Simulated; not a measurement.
# HgTe (CsCl type): maximally localised Wannier functions, part 3 of 3

Where do the localised orbitals of HgTe (CsCl type) sit, how far are they spread, and how do the settings change that? Plan: PBE, anion s p, 4×4×4; PBE, anion s p, 6×6×6; PBE, anion p, 4×4×4; PBE, all s p, disentangled, 4×4×4; PBE, metal d and anion p, 4×4×4; PBE, metal d, 4×4×4; r2SCAN, anion s p, 4×4×4; r2SCAN, metal d and anion p, 4×4×4 (level, trial orbitals, Wannier mesh).

Plane waves, PAW; no spin-orbit coupling unless a run is so named. The steps go on from the part before.

### Step 8. r2SCAN, anion s p, 4×4×4

The input, input.yaml:

```yaml
crystal:
  lattice:
    - [3.7903382849, 0.0, 0.0]
    - [0.0, 3.7903382849, 0.0]
    - [0.0, 0.0, 3.7903382849]
  atoms:
    - { symbol: Hg, position: [0.0, 0.0, 0.0] }
    - { symbol: Te, position: [0.5, 0.5, 0.5] }
kpoints:
  mp_grid: { grid: [6, 6, 6] }
  band_path:
    path:
      - [[0.0, 0.0, 0.0], [4.701013487768e-52, 0.5, 4.303024081285e-70], [0.5, 0.5, 8.46859303671e-36], [0.0, 0.0, 0.0], [0.5, 0.5, 0.5], [4.701013487768e-52, 0.5, 4.303024081285e-70]]
      - [[0.5, 0.5, 0.5], [0.5, 0.5, 8.46859303671e-36]]
    npoints: 10
hamiltonian:
  xc: r2scan
scf:
  occupations: { method: fermi_dirac, width: 0.02 }
  n_extra_bands: 6
output:
  forces: false
  stress: false
  eigenvalues: true
  wannier:
    kmesh: [4, 4, 4]
    projections: [{ species: Te, l: s, shell: 5 }, { species: Te, l: p, shell: 5 }]
    minimise: true
    write_hr: true
    conv_tol: 1.0e-08
    max_iter: 3000
```

Started as:

```
$ dft run input.yaml --threads 4 --pin off --max-ram 3686MiB --backend cpu --events-out ev --progress --plain --runs-dir out
```

Standard output, cut to the lines that bear on the results:

```text
Warning: RAYON_NUM_THREADS=4 ignored (pool sized by the plan → 4); use --threads N
scf.n_extra_bands = 6 over 18 filled bands (N_el = 36.0): the run solves 24 bands
[...]
Pseudopotentials: kind: paw
Pseudopotential: Hg, paw, valence charge 20, recommended cutoff 500 eV (meta_gga), Hg.paw
Pseudopotential: Te, paw, valence charge 16, recommended cutoff 500 eV (meta_gga), Te.paw
Functional definition: r2SCAN
[...]
Crystal: 2 atoms, lattice volume = 54.455 Å³
[...]
SCF converged after 6 iterations
Free energy (F): -20822.106205 eV
[...]
E sigma→0 (E₀):  -20822.104668 eV
Entropy (-TS):   -0.003073 eV (-1.537 meV/atom)
Fermi energy:    11.744526 eV
[...]
--- Band table (eV; the first three rows and the last of 20) ---
[... band rows left out ...]
[...]
Wannier search: line search 1 of at most 3000: gauge-dependent spread (as the search counts it) 1.9767564 Å², largest recent change 2.1e-1 Å² and fall left 3.1e-4 Å² against conv_tol 1.0e-8 Å², 0 stops escaped
```

Wall time 3.2 s (4 threads of Arm Neoverse V2, shared host); peak memory 0.42 GiB.

wannier.win names the bands that the functions span: 10, combinations of 16-19 (counted from 1; 18 are filled by count, though the bands overlap). Combinations are drawn from entangled bands, so such a model needn't follow any one band.

The head of wannier.spreads.toml:

```toml
omega_i_ang2 = 11.518886123806269
omega_d_ang2 = 0.004012621990261646
omega_od_ang2 = 1.2304540552147023
omega_total_ang2 = 12.753352801011232
least_projectability = 0.535503582325859
b_vectors_match_mmn = true
n_iter = 38
converged = true
rejected_fitted_steps = 0
```

The functions (centres in Å, on-site energies from the highest level of the last filled band):

| n | x | y | z | spread (Å²) | on-site (eV) | nearest atoms | distance (Å) |
| --- | --- | --- | --- | --- | --- | --- | --- |
| 1 | 1.563 | 1.564 | 1.563 | 3.041 | -5.745 | Te2 | 0.57 |
| 2 | 1.808 | 1.808 | 2.421 | 3.237 | -4.999 | Te2 | 0.54 |
| 3 | 2.421 | 1.808 | 1.808 | 3.238 | -4.998 | Te2 | 0.54 |
| 4 | 1.808 | 2.421 | 1.808 | 3.238 | -4.998 | Te2 | 0.54 |

Along the path each interpolated band stays within 0.04, 0.98, 0.21, 0.09 eV of the nearest computed level, from the lowest band up.

### Step 9. r2SCAN, metal d and anion p, 4×4×4

input.yaml: that of step 8 with these lines changed.

```diff
@@ -26,3 +26,3 @@
     kmesh: [4, 4, 4]
-    projections: [{ species: Te, l: s, shell: 5 }, { species: Te, l: p, shell: 5 }]
+    projections: [{ species: Hg, l: d, shell: 5 }, { species: Te, l: p, shell: 5 }]
     minimise: true
```

Started as:

```
$ dft run input.yaml --threads 4 --pin off --max-ram 3686MiB --backend cpu --events-out ev --progress --plain --runs-dir out
```

Standard output:

```text
Warning: RAYON_NUM_THREADS=4 ignored (pool sized by the plan → 4); use --threads N
scf.n_extra_bands = 6 over 18 filled bands (N_el = 36.0): the run solves 24 bands
[... 5 set-up lines as earlier in the session ...]
  parameter k0 = 0.174
  parameter k1 = 0.065
  parameter a1 = 4.9479
  exchange = r2scan_x(k0 = k0, k1 = k1, a1 = a1)
  correlation = r2scan_c
Crystal: 2 atoms, lattice volume = 54.455 Å³
Basis set: ecut = 500 eV, 1357 PW (Γ), exchange–correlation on 120×120×120 points (64 copies of the dense FFT grid, shifted against one another)
Bands: 24, of which v1, the nominal top of the filled ones, is band 18 counted from 1 (17 counted from 0)
[... 2 set-up lines as earlier in the session ...]
k-points: 20 of 216
[... 3 set-up lines as earlier in the session ...]
PAW frozen core: Hg, regenerated for the run's functional (the file was generated under x = pbe(κ = 0.804, μ = 0.2195149727645171), c = pbe(β = 0.06672455060314922))
PAW frozen core: Te, regenerated for the run's functional (the file was generated under x = pbe(κ = 0.804, μ = 0.2195149727645171), c = pbe(β = 0.06672455060314922))
PAW one-centre angular grid: Hg, 590 points (default); XC on 160 Gauss nodes
PAW one-centre angular grid: Te, 590 points (default); XC on 160 Gauss nodes
[... 2 set-up lines as earlier in the session ...]
Functional: x = r2scan, c = r2scan; τ floored in thin density (d = 2e-4 eV/Å³)
SCF iter   1: F=—  HF=-20822.103327 eV  |F-HF|=—  |Δ(HF+E_count)|=         —  Δρ=7.09e-3  dr2=2.23e-2  dr2_τ=6.49e-3  ethr=1.77e-3  ⟨swp⟩=6.8  Hψ=2399  notcnv=0
preconditioner: auto → Resta (q_TF=auto, 2.546 Å⁻¹)  ε∞=3.9  [insulator: Δε(μ)=0.256 eV  Ē_g=12.530 eV  σ=0.020 eV  W_gap=0.52  n_scr=18 (ndim 8)  ℏωp=21.3 eV  f_vac=0.000  D(μ)=2.38/eV (n_scr^D=18)  ε∞_Penn≈3.9]
SCF iter   2: F=—  HF=-20822.105599 eV  |F-HF|=—  |Δ(HF+E_count)|=   2.27e-3  Δρ=3.69e-3  dr2=6.36e-3  dr2_τ=6.03e-4  ethr=6.19e-5  ⟨swp⟩=2.3  Hψ=900  notcnv=0  defer=21
SCF iter   3: F=—  HF=-20822.106106 eV  |F-HF|=—  |Δ(HF+E_count)|=   5.08e-4  Δρ=7.82e-4  dr2=3.84e-4  dr2_τ=4.52e-5  ethr=1.77e-5  ⟨swp⟩=2.5  Hψ=750  notcnv=0  defer=21
SCF iter   4: F=—  HF=-20822.106187 eV  |F-HF|=—  |Δ(HF+E_count)|=   8.06e-5  Δρ=1.87e-4  dr2=9.44e-6  dr2_τ=1.02e-6  ethr=1.07e-6  ⟨swp⟩=2.0  Hψ=638  notcnv=0  defer=21
SCF iter   5: F=—  HF=-20822.106204 eV  |F-HF|=—  |Δ(HF+E_count)|=   1.77e-5  Δρ=2.59e-5  dr2=3.74e-7  dr2_τ=2.00e-8  ethr=2.62e-8  ⟨swp⟩=2.0  Hψ=642  notcnv=0  defer=21
SCF iter   6: F=-20822.106205 eV  HF=-20822.106205 eV  |F-HF|=9.93e-10  |Δ(HF+E_count)|=   4.72e-7  Δρ=5.94e-6  dr2=2.04e-8  dr2_τ=1.24e-9  ethr=2.78e-10  ⟨swp⟩=7.5  Hψ=1909  notcnv=0
SCF 1 converged in 6 iterations: F = -20822.106205 eV  dr2 = 2.04e-8
NSCF: frozen V_eff on 62 k-points
NSCF: frozen V_eff on 13 k-points
the Wannier pass solved 13 of the 64 points of its mesh, and has the states at the others by symmetry: states obtained by the crystal's operations at points that were solved too leave a residual of 3.96e-13 eV (read by the count's bands and the next), within 4.17e-6 eV
NSCF: frozen V_eff on 13 k-points
the Wannier pass solved 13 of the 64 points of its mesh, and has the states at the others by symmetry: states obtained by the crystal's operations at points that were solved too leave a residual of 3.99e-13 eV (read by the count's bands and the next), within 4.17e-6 eV
SCF converged after 6 iterations
Free energy (F): -20822.106205 eV
Harris-Foulkes:  -20822.106205 eV  (|F-HF|=9.93e-10)
Internal energy: -20822.103132 eV  (E = F + TS)
E sigma→0 (E₀):  -20822.104668 eV
Entropy (-TS):   -0.003073 eV (-1.537 meV/atom)
Fermi energy:    11.744526 eV
--- Per-component energies (eV) ---
  E_band       = -683.370999
  E_kinetic    = 783.951829
  E_local      = -3752.984056  (includes V_loc(G=0)·N_el)
  E_nonlocal   = -235.737086
  E_hartree    = 1873.931839
  E_xc         = -322.565165
  E_vxc        = -400.240282  (∫ρ·V_xc dr)
  E_paw        = -14658.415180  (= ΣΔE_a)
  E_vpaw       = -852.999916  (= ΣTr[D̂ρ^β])
  E_aug_tail   = 0.000314  (compensation charges beyond the density's cutoff)
  E_vtau       = 26.769443  (kinetic-family band-sum trace: ∫τ·v_τ [+ j·A + Jᵃ·Aᵃ] dr)
  E_ewald      = -4510.421554
  E_core_change = 0.135928  (= ΣΔE_core)
  E_smearing   = -0.003073  (= −TS)
  E_closure    = -0.000000  (closes the sum)
  Σ components = -20822.106205   (vs F -20822.106205, Δ=0.00e0)
--- Band table (eV; the first three rows and the last of 20) ---
  k-point 0: bands = ["-105.0774", "-52.9242", "-52.9242", "-52.9242", "-26.0721", "-26.0721", "-26.0648", "-26.0648", "-26.0648", "-0.9887", "4.7242", "4.7242", "5.1841", "5.1841", "5.1841", "9.7102", "10.7172", "10.7172", "10.7172", "17.8287", "17.8287", "21.9837", "21.9837", "21.9837"]
  k-point 1: bands = ["-105.0774", "-52.9246", "-52.9242", "-52.9242", "-26.0721", "-26.0700", "-26.0653", "-26.0653", "-26.0648", "-0.7727", "4.7383", "4.7727", "5.1015", "5.1015", "5.1885", "8.0457", "11.0471", "11.0471", "11.9061", "17.8882", "18.7063", "20.6574", "20.6574", "20.7492"]
  k-point 2: bands = ["-105.0774", "-52.9255", "-52.9241", "-52.9241", "-26.0720", "-26.0663", "-26.0663", "-26.0656", "-26.0647", "-0.2402", "4.6690", "4.7666", "4.9495", "4.9495", "5.1973", "6.4365", "11.8185", "11.8185", "13.1404", "17.0588", "18.0291", "18.6352", "18.6352", "22.9144"]
  k-point 19: bands = ["-105.0774", "-52.9256", "-52.9256", "-52.9256", "-26.0688", "-26.0688", "-26.0688", "-26.0589", "-26.0589", "1.5769", "4.3692", "4.3692", "4.3692", "5.4142", "5.4142", "10.0602", "10.0602", "10.0602", "10.6331", "13.2266", "13.2266", "13.2266", "29.0978", "29.0978"]
Wannier search: line search 1 of at most 3000: gauge-dependent spread (as the search counts it) 0.4432182 Å², largest recent change 5.5e-2 Å² and fall left 7.1e-5 Å² against conv_tol 1.0e-8 Å², 0 stops escaped
```

Wall time 3.3 s (4 threads of Arm Neoverse V2, shared host); peak memory 0.42 GiB.

wannier.win names the bands that the functions span: 11-15, combinations of 16-19 (counted from 1; 18 are filled by count, though the bands overlap). Combinations are drawn from entangled bands, so such a model needn't follow any one band.

The head of wannier.spreads.toml:

```toml
omega_i_ang2 = 12.594405353690703
omega_d_ang2 = 0.00000000000000000000000009118350187920658
omega_od_ang2 = 0.4431071669402363
omega_total_ang2 = 13.03751252063094
least_projectability = 0.718116998778701
b_vectors_match_mmn = true
n_iter = 8
converged = true
rejected_fitted_steps = 0
```

The functions (centres in Å, on-site energies from the highest level of the last filled band):

```
n      x      y      z  spread (Å²)  on-site (eV)  nearest atoms  distance (Å)
1  0.000  0.000  0.000        0.776        -7.230            Hg1          0.00
2  0.000  0.000  0.000        0.889        -7.069            Hg1          0.00
3  0.000  0.000  0.000        0.889        -7.069            Hg1          0.00
4  0.000  0.000  0.000        0.776        -7.230            Hg1          0.00
5  0.000  0.000  0.000        0.889        -7.069            Hg1          0.00
6  1.895  1.895  1.895        2.939        -3.240            Te2          0.00
7  1.895  1.895  1.895        2.940        -3.240            Te2          0.00
8  1.895  1.895  1.895        2.940        -3.240            Te2          0.00
```

Along the path each interpolated band stays within 0.07, 0.02, 0.04, 0.03, 0.02, 1.00, 0.25, 0.03 eV of the nearest computed level, from the lowest band up.

Misses of an eV or more mean that the model does not follow those bands.

### Step 10. Comparison

```
                               run  functions  total spread (Å²)  invariant part (Å²)  mean spread (Å²)  largest miss of a band (eV)   time
             PBE, anion s p, 4×4×4          4             13.200               11.957             3.300                         1.03  1.7 s
             PBE, anion s p, 6×6×6          4             15.186               13.936             3.797                         1.05  2.4 s
               PBE, anion p, 4×4×4          3             12.113               12.064             4.038                         1.05  1.7 s
 PBE, all s p, disentangled, 4×4×4          8             19.608               16.337             2.451                         0.79  3.2 s
   PBE, metal d and anion p, 4×4×4          8             13.256               12.778             1.657                         1.08  1.8 s
               PBE, metal d, 4×4×4          5              6.869                6.739             1.374                         0.13  1.3 s
          r2SCAN, anion s p, 4×4×4          4             12.753               11.519             3.188                         0.98  3.2 s
r2SCAN, metal d and anion p, 4×4×4          8             13.038               12.594             1.630                         1.00  3.3 s
```

### Step 11. Results

What follows sums up all 3 parts.

| quantity | value |
| --- | --- |
| total spread, PBE, anion s p, 4×4×4 | 13.20 Å² over 4 functions |
| total spread, PBE, anion s p, 6×6×6 | 15.19 Å² over 4 functions |
| total spread, PBE, anion p, 4×4×4 | 12.11 Å² over 3 functions |
| total spread, PBE, all s p, disentangled, 4×4×4 | 19.61 Å² over 8 functions |
| total spread, PBE, metal d and anion p, 4×4×4 | 13.26 Å² over 8 functions |
| total spread, PBE, metal d, 4×4×4 | 6.87 Å² over 5 functions |
| total spread, r2SCAN, anion s p, 4×4×4 | 12.75 Å² over 4 functions |
| total spread, r2SCAN, metal d and anion p, 4×4×4 | 13.04 Å² over 8 functions |
| centres of the first set | 0.54 to 0.57 Å from the nearest atom |

**Reading.** With PBE, anion s p, 4×4×4 the 4 functions move off the atoms, with a mean spread of 3.30 Å²; 91 % of the total is gauge invariant. The total spread goes from 13.20 Å² on 4×4×4 to 15.19 Å² on 6×6×6: finite differences in k understate it on coarse meshes, while the largest miss of a band goes from 1.03 to 1.05 eV. On one set and mesh the functional gives 13.20 (PBE), 12.75 (r2SCAN) Å². The disentangled models miss some band by up to 0.8 eV, which may lie outside their frozen windows.
